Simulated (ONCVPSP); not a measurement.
# An ONCV potential for Ni, from input to tests

Do these settings give a usable potential? It is generated, then checked for transferability, scattering, ghosts and hardness.

The numbers are computed with ONCVPSP 4.0.1.1 (patched build) (PBE, scalar-relativistic, spin-unpolarised reference atom).

## (1) Settings

The settings as typed:

- element: nickel (Ni, Z = 28)
- type: optimised norm-conserving Vanderbilt (ONCV)
- frozen core: [Ne]
- valence charge: 18
- reference configuration: 3s2 3p6 3d8 4s2
- partial waves: 3s+4s: rc 1.05 bohr, ncon 5, nbas 9, qcut 14.8 1/bohr, 2 projectors; 3p: rc 1.20 bohr, ncon 4, nbas 7, qcut 13.4 1/bohr, 1 projector; 3d: rc 1.15 bohr, ncon 4, nbas 9, qcut 11.7 1/bohr, 2 projectors, debl 0.5 Ha
- local potential: polynomial inside 0.95 bohr (lpopt 5, dvloc0 0 Ha)
- core correction: Teter function fitted to the true core (icmod 2), fcfact 0.3

The nodes and maxima of the atom's own shells, from an earlier all-electron run, set the scale for the radii.

All-electron outer shells of the reference configuration (PBE, scalar-relativistic, ld1.x):

```tsv
shell	level (eV)	outermost node (bohr)	outermost maximum (bohr)
2p	-844.68	–	0.16
3s	-111.06	0.30	0.64
3p	-71.39	0.27	0.65
3d	-8.87	–	0.63
4s	-5.64	0.92	2.24
4p	-1.22	1.00	3.17
```

## (2) Generation

The input, Ni.dat:

```
# ATOM AND REFERENCE CONFIGURATION
# atsym  z   nc   nv     iexc    psfile
  Ni 28.00    3    4        4      upf
#
#   n    l    f
    1    0    2.00
    2    0    2.00
    2    1    6.00
    3    0    2.00
    3    1    6.00
    3    2    8.00
    4    0    2.00
#
# PSEUDOPOTENTIAL AND OPTIMIZATION
# lmax
    2
#
#   l,   rc,      ep,       ncon, nbas, qcut
    0    1.05    0.00    5    9   14.80
    1    1.20    0.00    4    7   13.40
    2    1.15    0.00    4    9   11.70
#
# LOCAL POTENTIAL
# lloc, lpopt,  rc(5),   dvloc0
    4    5    0.95    0.00
#
# VANDERBILT-KLEINMAN-BYLANDER PROJECTORs
# l, nproj, debl
    0    2    3.60
    1    1    3.20
    2    2    0.50
#
# MODEL CORE CHARGE
# icmod, fcfact, rcfact
    2    0.30    0.85
#
# LOG DERIVATIVE ANALYSIS
# epsh1, epsh2, depsh
   -6.00    5.00    0.04
#
# OUTPUT GRID
# rlmax, drl
    6.00    0.01
#
# TEST CONFIGURATIONS
# ncnf
    4
# nvcnf
#   n    l    f
    4
    3    0    2.00
    3    1    6.00
    3    2    8.00
    4    0    1.00
#
    4
    3    0    2.00
    3    1    6.00
    3    2    8.00
    4    0    0.00
#
    4
    3    0    2.00
    3    1    6.00
    3    2    7.00
    4    0    0.00
#
    4
    3    0    2.00
    3    1    5.00
    3    2    8.00
    4    0    2.00
#
```

Command:

```
$ oncvpsp.x < Ni.dat > Ni.out
```

The output, Ni.out (without the consistency checks and plot data):

```text
ONCVPSP  (Optimized Norm-Conservinng Vanderbilt PSeudopotential)
scalar-relativistic version 4.0.1.1, modified

#   n    l    f        energy (Ha)
    1    0    2.00    -3.0179302E+02
    2    0    2.00    -3.6081658E+01
    2    1    6.00    -3.1041524E+01
    3    0    2.00    -4.0813551E+00
    3    1    6.00    -2.6234603E+00
    3    2    8.00    -3.2611809E-01
    4    0    2.00    -2.0737762E-01

Reference configufation results
  iterations    31
  all-electron total energy (Ha)   -1.52053716D+03

Begin loop to  construct optimized pseudo wave functions
and semi-local pseudopoentials for all angular momenta

Calculating optimized projector #   1

 for l=   0

    Fraction of norm inside rc  0.869750
    Optimizing pswf for qcut=  14.78 a_B^-1,  ecut= 109.27 Ha
    Residual kinetic energy error=  2.74D-07 Ha

    Energy error per electron        Cutoff
         Ha          eV             Ha
         0.01000     0.27211       58.01
         0.00100     0.02721       73.50
         0.00010     0.00272       85.90
         0.00001     0.00027       95.43

Calculating optimized projector #   2

 for l=   0

    Fraction of norm inside rc  0.027763
    Optimizing pswf for qcut=  14.78 a_B^-1,  ecut= 109.27 Ha
    Residual kinetic energy error=  3.29D-08 Ha

    Energy error per electron        Cutoff
         Ha          eV             Ha
         0.01000     0.27211       39.11
         0.00100     0.02721       58.46
         0.00010     0.00272       74.38
         0.00001     0.00027       87.13

Calculating optimized projector #   1

 for l=   1

    Fraction of norm inside rc  0.901668
    Optimizing pswf for qcut=  13.40 a_B^-1,  ecut=  89.83 Ha
    Residual kinetic energy error=  3.40D-08 Ha

    Energy error per electron        Cutoff
         Ha          eV             Ha
         0.01000     0.27211       34.58
         0.00100     0.02721       45.20
         0.00010     0.00272       55.27
         0.00001     0.00027       63.76

   Wellstate for l =  2  n =  4
     eigenvalue =   0.1739
     asymptotic potential =   0.6739
     half-point radius =  9.9016

Calculating optimized projector #   1

 for l=   2

    Fraction of norm inside rc  0.696700
    Optimizing pswf for qcut=  11.70 a_B^-1,  ecut=  68.39 Ha
    Residual kinetic energy error=  1.63D-04 Ha

    Energy error per electron        Cutoff
         Ha          eV             Ha
         0.01000     0.27211       52.83
         0.00100     0.02721       61.67
         0.00010     0.00272       83.46
         0.00001     0.00027      230.13

Calculating optimized projector #   2

 for l=   2

    Fraction of norm inside rc  0.020476
    Optimizing pswf for qcut=  11.70 a_B^-1,  ecut=  68.39 Ha
    Residual kinetic energy error=  7.38D-06 Ha

    Energy error per electron        Cutoff
         Ha          eV             Ha
         0.01000     0.27211       35.73
         0.00100     0.02721       49.51
         0.00010     0.00272       59.44
         0.00001     0.00027       67.38

Construct Vanderbilt / Kleinmman-Bylander projectors

B matrix Hermiticity error, ll=   0
   1   2    4.3013E-04

  Orthonormal projector coefficients  4.1829E+01  3.5226E+00

B matrix Hermiticity error, ll=   2
   1   2    2.5430E-05

  Orthonormal projector coefficients -1.0863E+01 -3.7736E+00

Model core correction analysis
  based on d2Exc/dn_idn_j

d2excae - all-electron derivatives

   -4.366262D-02   -4.047965D-02   -2.932659D-02   -1.880464D-03
   -4.047985D-02   -3.883720D-02   -2.894607D-02   -2.235711D-03
   -2.932700D-02   -2.894630D-02   -2.657990D-02   -6.554948D-03
   -1.880311D-03   -2.235406D-03   -6.553522D-03   -3.205955D-02

d2excps - pseudofunction derivatives with no core correction

   -4.375848D-02   -4.142276D-02   -3.252866D-02   -1.960889D-03
   -4.142283D-02   -4.022812D-02   -3.137657D-02   -2.378788D-03
   -3.252895D-02   -3.137677D-02   -2.800554D-02   -6.641428D-03
   -1.960734D-03   -2.378491D-03   -6.640003D-03   -3.206506D-02

rms 2nd derivative error    1.544022E-03

amplitude prefactor, scale prefactor
    9.0872    1.2151

d2excps - pseudofunction derivatives with core correction

   -4.283802D-02   -3.985866D-02   -3.225564D-02   -1.880800D-03
   -3.985883D-02   -3.769700D-02   -3.082467D-02   -2.257133D-03
   -3.225594D-02   -3.082481D-02   -2.797981D-02   -6.609662D-03
   -1.880644D-03   -2.256826D-03   -6.608238D-03   -3.205915D-02

rms 2nd derivative error    1.344756E-03

Pseudoatom total energy -168.120011

Diagnostic tests using Vanderbilt-Kleinman-Bylander pseudopotentials
  1 or more projectors used as specified by nproj input data

   l    rcore       rmatch      e in        delta e   norm test  slope test

   0   1.0512465   1.0831647  -4.0813551   0.0005550   1.0000115   1.0001377
   0   1.0512465   1.0831647  -0.2073776   0.0000501   1.0006365   1.0001484

   1   1.2063078   1.2429339  -2.6234603  -0.0000076   0.9999927   1.0000027

   2   1.1568373   1.1919613  -0.3261181  -0.0000066   1.0001339   1.0001418
   2   1.1568373   1.1919613   0.1738819  -0.0000039   1.0002309   1.0002309

 Testing for bound ghosts
   n   l    E NL Schr. Eq   E Basis Diag.   E Cutoff

   1   0       -4.080800       -4.080767    316.34
   2   0       -0.207328        0.147175    316.34

   2   1       -2.623468       -2.623439    106.98

   3   2       -0.326125       -0.317408    331.11

 Testing for highly-localized positive-energy ghosts
       l    <radius>/rc     E Basis Diag.   E Cutoff

       0        0.919855       61.644983    316.34  WARNING - GHOST(+)

Test configuration 0

   n   l     f        eae           eps        diff
   1   0  2.0000 -301.79302479
   2   0  2.0000  -36.08165790
   2   1  6.0000  -31.04152425
   3   0  2.0000   -4.08135507   -4.08080006    5.55D-04
   3   1  6.0000   -2.62346029   -2.62346790   -7.61D-06
   3   2  8.0000   -0.32611809   -0.32612469   -6.60D-06
   4   0  2.0000   -0.20737762   -0.20732757    5.01D-05

    Total energies and differences
      AE_ref= -1.52053716D+03  AE_tst= -1.52053716D+03  dif=  0.00D+00
      PS_ref= -1.68120011D+02  PS_tst= -1.68120011D+02  dif=  2.64D-12
      PSP excitation error= -2.64D-12

Test configuration 1

   n   l     f        eae           eps        diff
   1   0  2.0000 -302.12970706
   2   0  2.0000  -36.41105929
   2   1  6.0000  -31.37153017
   3   0  2.0000   -4.41610021   -4.41548225    6.18D-04
   3   1  6.0000   -2.95872329   -2.95858920    1.34D-04
   3   2  8.0000   -0.65871516   -0.65893640   -2.21D-04
   4   0  1.0000   -0.48450941   -0.48435380    1.56D-04

    Total energies and differences
      AE_ref= -1.52053716D+03  AE_tst= -1.52019455D+03  dif=  3.43D-01
      PS_ref= -1.68120011D+02  PS_tst= -1.67777462D+02  dif=  3.43D-01
      PSP excitation error=  6.13D-05

Test configuration 2

   n   l     f        eae           eps        diff
   1   0  2.0000 -302.52322818
   2   0  2.0000  -36.79354193
   2   1  6.0000  -31.75492161
   3   0  2.0000   -4.80484065   -4.80419062    6.50D-04
   3   1  6.0000   -3.34774717   -3.34747057    2.77D-04
   3   2  8.0000   -1.04241554   -1.04298707   -5.72D-04

    Total energies and differences
      AE_ref= -1.52053716D+03  AE_tst= -1.51955692D+03  dif=  9.80D-01
      PS_ref= -1.68120011D+02  PS_tst= -1.67140005D+02  dif=  9.80D-01
      PSP excitation error=  2.35D-04

Test configuration 3

   n   l     f        eae           eps        diff
   1   0  2.0000 -303.27509033
   2   0  2.0000  -37.56643301
   2   1  6.0000  -32.52586860
   3   0  2.0000   -5.53382286   -5.53247837    1.34D-03
   3   1  6.0000   -4.06840434   -4.06785924    5.45D-04
   3   2  7.0000   -1.72953876   -1.72775400    1.78D-03

    Total energies and differences
      AE_ref= -1.52053716D+03  AE_tst= -1.51818005D+03  dif=  2.36D+00
      PS_ref= -1.68120011D+02  PS_tst= -1.65763319D+02  dif=  2.36D+00
      PSP excitation error=  4.22D-04

Test configuration 4

   n   l     f        eae           eps        diff
   1   0  2.0000 -302.59436246
   2   0  2.0000  -36.77440340
   2   1  6.0000  -31.74610675
   3   0  2.0000   -4.71125229   -4.71312197   -1.87D-03
   3   1  5.0000   -3.24625706   -3.24850337   -2.25D-03
   3   2  8.0000   -0.91121179   -0.91163954   -4.28D-04
   4   0  2.0000   -0.55467192   -0.55456269    1.09D-04

    Total energies and differences
      AE_ref= -1.52053716D+03  AE_tst= -1.51761471D+03  dif=  2.92D+00
      PS_ref= -1.68120011D+02  PS_tst= -1.65195589D+02  dif=  2.92D+00
      PSP excitation error= -1.97D-03
```

Wall time 5.4 s (1 thread of Intel Xeon Platinum 8259CL at 2.50GHz, shared host).

Partial waves on a coarse radial grid (AE all-electron, PS pseudo):

| r (bohr) | 3d AE | 3d PS |
| --- | --- | --- |
| 0.060 | 0.0283 | 0.0040 |
| 0.120 | 0.1393 | 0.0309 |
| 0.180 | 0.3023 | 0.0971 |
| 0.240 | 0.4755 | 0.2084 |
| 0.300 | 0.6322 | 0.3600 |
| 0.360 | 0.7603 | 0.5362 |
| 0.420 | 0.8567 | 0.7154 |
| 0.480 | 0.9229 | 0.8748 |
| 0.540 | 0.9624 | 0.9964 |
| 0.600 | 0.9799 | 1.0706 |
| 0.660 | 0.9801 | 1.0970 |
| 0.720 | 0.9674 | 1.0833 |
| 0.780 | 0.9453 | 1.0412 |
| 0.840 | 0.9169 | 0.9836 |
| 0.900 | 0.8842 | 0.9220 |
| 0.960 | 0.8490 | 0.8651 |
| 1.020 | 0.8124 | 0.8168 |
| 1.080 | 0.7755 | 0.7759 |
| 1.140 | 0.7387 | 0.7386 |
| 1.200 | 0.7027 | 0.7026 |
| 1.260 | 0.6677 | 0.6676 |
| 1.320 | 0.6339 | 0.6338 |
| 1.380 | 0.6014 | 0.6013 |
| 1.440 | 0.5703 | 0.5702 |
| 1.500 | 0.5407 | 0.5406 |
| 1.560 | 0.5125 | 0.5125 |

Densities times 4π (e/bohr³); a dash where the program caps the true core:

| r (bohr) | pseudo valence | true core | model core |
| --- | --- | --- | --- |
| 0.060 | 2.101 | – | 502.6 |
| 0.180 | 16.35 | – | 322.3 |
| 0.300 | 41.66 | 200.2 | 127.1 |
| 0.420 | 62.66 | 27.81 | 27.5 |
| 0.540 | 64.4 | 3.539 | 2.403 |
| 0.660 | 49.71 | 0.4331 | 0.01239 |
| 0.780 | 31.69 | 0.05261 | 0.01018 |
| 0.900 | 18.38 | 0.006389 | 7.669e-05 |
| 1.020 | 10.58 | 0.0007813 | 0.0004651 |
| 1.140 | 6.302 | 9.744e-05 | 9.734e-07 |
| 1.260 | 3.873 | 1.229e-05 | 4.592e-05 |
| 1.380 | 2.471 | 1.579e-06 | 0 |
| 1.500 | 1.646 | 2e-07 | 0 |

## (3) Transferability, from the output's test configurations

Energies count from the reference configuration 3s2 3p6 3d8 4s2; the error is all-electron less pseudo.

```tsv
valence configuration	charge	ΔE all-electron (eV)	error AE − PS (meV)
3s2 3p6 3d8 4s1	+1	9.323	+1.7
3s2 3p6 3d8 4s0	+2	26.674	+6.4
3s2 3p6 3d7 4s0	+3	64.140	+11
3s2 3p5 3d8 4s2	+1	79.524	-54
```

## (4) Does it scatter like the atom?

Taken from the files of the generation run. The phase is arctan(r·R′/R) of the radial function R, unwrapped, with energies in Ha. A pole is an energy at which the radial function vanishes at the test radius. The pseudo phase is shifted by a multiple of π to meet the all-electron one at the reference energy. Levels narrower than the energy grid can be missing from the poles. The last column is the largest difference on the grid between −0.5 and +0.5 Ha.

| channel | radius (bohr) | reference (Ha) | poles AE | poles PS | window around the reference with phases within 0.05 rad (Ha) | largest difference near zero (rad) |
| --- | --- | --- | --- | --- | --- | --- |
| s | 1.06 | -0.21 | -2.29 | -2.29 | the whole range | 0.000 |
| p | 1.22 | -2.62 | -1.67 | -1.72 | below -0.2 | 0.100 |
| d | 1.17 | -0.33 | 1.01 | 1.01 | the whole range | 0.000 |

Phases (rad) along the scan:

| E (Ha) | p AE | p PS | s AE | s PS |
| --- | --- | --- | --- | --- |
| -5.96 | 1.133 | 1.121 | 0.155 | 0.155 |
| -5.40 | 1.059 | 1.042 | -0.438 | -0.438 |
| -4.84 | 0.935 | 0.911 | -0.919 | -0.918 |
| -4.28 | 0.686 | 0.649 | -1.197 | -1.197 |
| -3.72 | 0.085 | 0.037 | -1.359 | -1.359 |
| -3.16 | -0.816 | -0.827 | -1.463 | -1.463 |
| -2.60 | -1.282 | -1.282 | -1.538 | -1.537 |
| -2.04 | -1.488 | -1.492 | -1.595 | -1.595 |
| -1.48 | -1.606 | -1.618 | -1.643 | -1.643 |
| -0.92 | -1.690 | -1.714 | -1.686 | -1.685 |
| -0.36 | -1.760 | -1.804 | -1.726 | -1.726 |
| 0.20 | -1.829 | -1.905 | -1.766 | -1.766 |
| 0.76 | -1.906 | -2.040 | -1.808 | -1.808 |
| 1.32 | -1.999 | -2.254 | -1.854 | -1.854 |
| 1.88 | -2.127 | -2.640 | -1.907 | -1.907 |
| 2.44 | -2.317 | -3.267 | -1.971 | -1.971 |
| 3.00 | -2.618 | -3.837 | -2.052 | -2.052 |
| 3.56 | -3.066 | -4.158 | -2.159 | -2.160 |
| 4.12 | -3.554 | -4.333 | -2.308 | -2.308 |
| 4.68 | -3.915 | -4.441 | -2.521 | -2.522 |

## (5) Convergence and ghost test

Read off the output, the cutoffs (Ha) at which the residual kinetic energy of the hardest occupied pseudo-wave falls to 1 and 0.1 mHa per electron: 74 Ha and 86 Ha.

The program's own ghost test: no bound ghost flagged; GHOST(+) flagged for s at 1677.4 eV.

Cutoff (Ha) at which the first wave of each channel reaches a given error (Ha per electron):

| error | s | p | d |
| --- | --- | --- | --- |
| 1.0e-02 | 58.0 | 34.6 | 52.8 |
| 3.2e-03 | 66.2 | 39.9 | 57.5 |
| 1.0e-03 | 73.5 | 45.2 | 61.7 |
| 3.2e-04 | 79.7 | 50.1 | 65.5 |
| 1.0e-04 | 85.9 | 55.3 | 83.5 |
| 3.2e-05 | 91.0 | 59.6 | 183.4 |
| 1.0e-05 | 95.4 | 63.8 | 230.1 |

## (6) Outcome

| quantity | value |
| --- | --- |
| cutoffs for 1 and 0.1 mHa per electron, occupied waves | 74 Ha and 86 Ha |
| bound ghosts | none found |
| GHOST(+) flags | s at 1677 eV |
| largest miss of a reference level | 15 meV (3s) |
| largest test error (AE − PS) | -54 meV, for 3s2 3p5 3d8 4s2 |
| largest phase difference near zero energy, channels read | 0.100 rad |
| rms error of d²Exc/dn², without and with the model core | 1.54 and 1.34 mHa |

In words: By total energies transferability is fair: the largest error is 54 meV on 79.5 eV, for 3s2 3p5 3d8 4s2. That test lies far up in energy; among those under 40 eV, nearer to bonding, the largest error is 6.4 meV. It counts as very hard, with 74 Ha needed at the looser tolerance. At the looser tolerance the 3s wave is the slowest; 3d needs 62 Ha. It is free of bound ghosts as far as tested. Near zero energy the largest phase difference among the channels read is 0.10 rad, in the p channel (at the energies tabulated). The program also flags highly localised states, GHOST(+) (s). All of this concerns the isolated atom, not yet a solid.
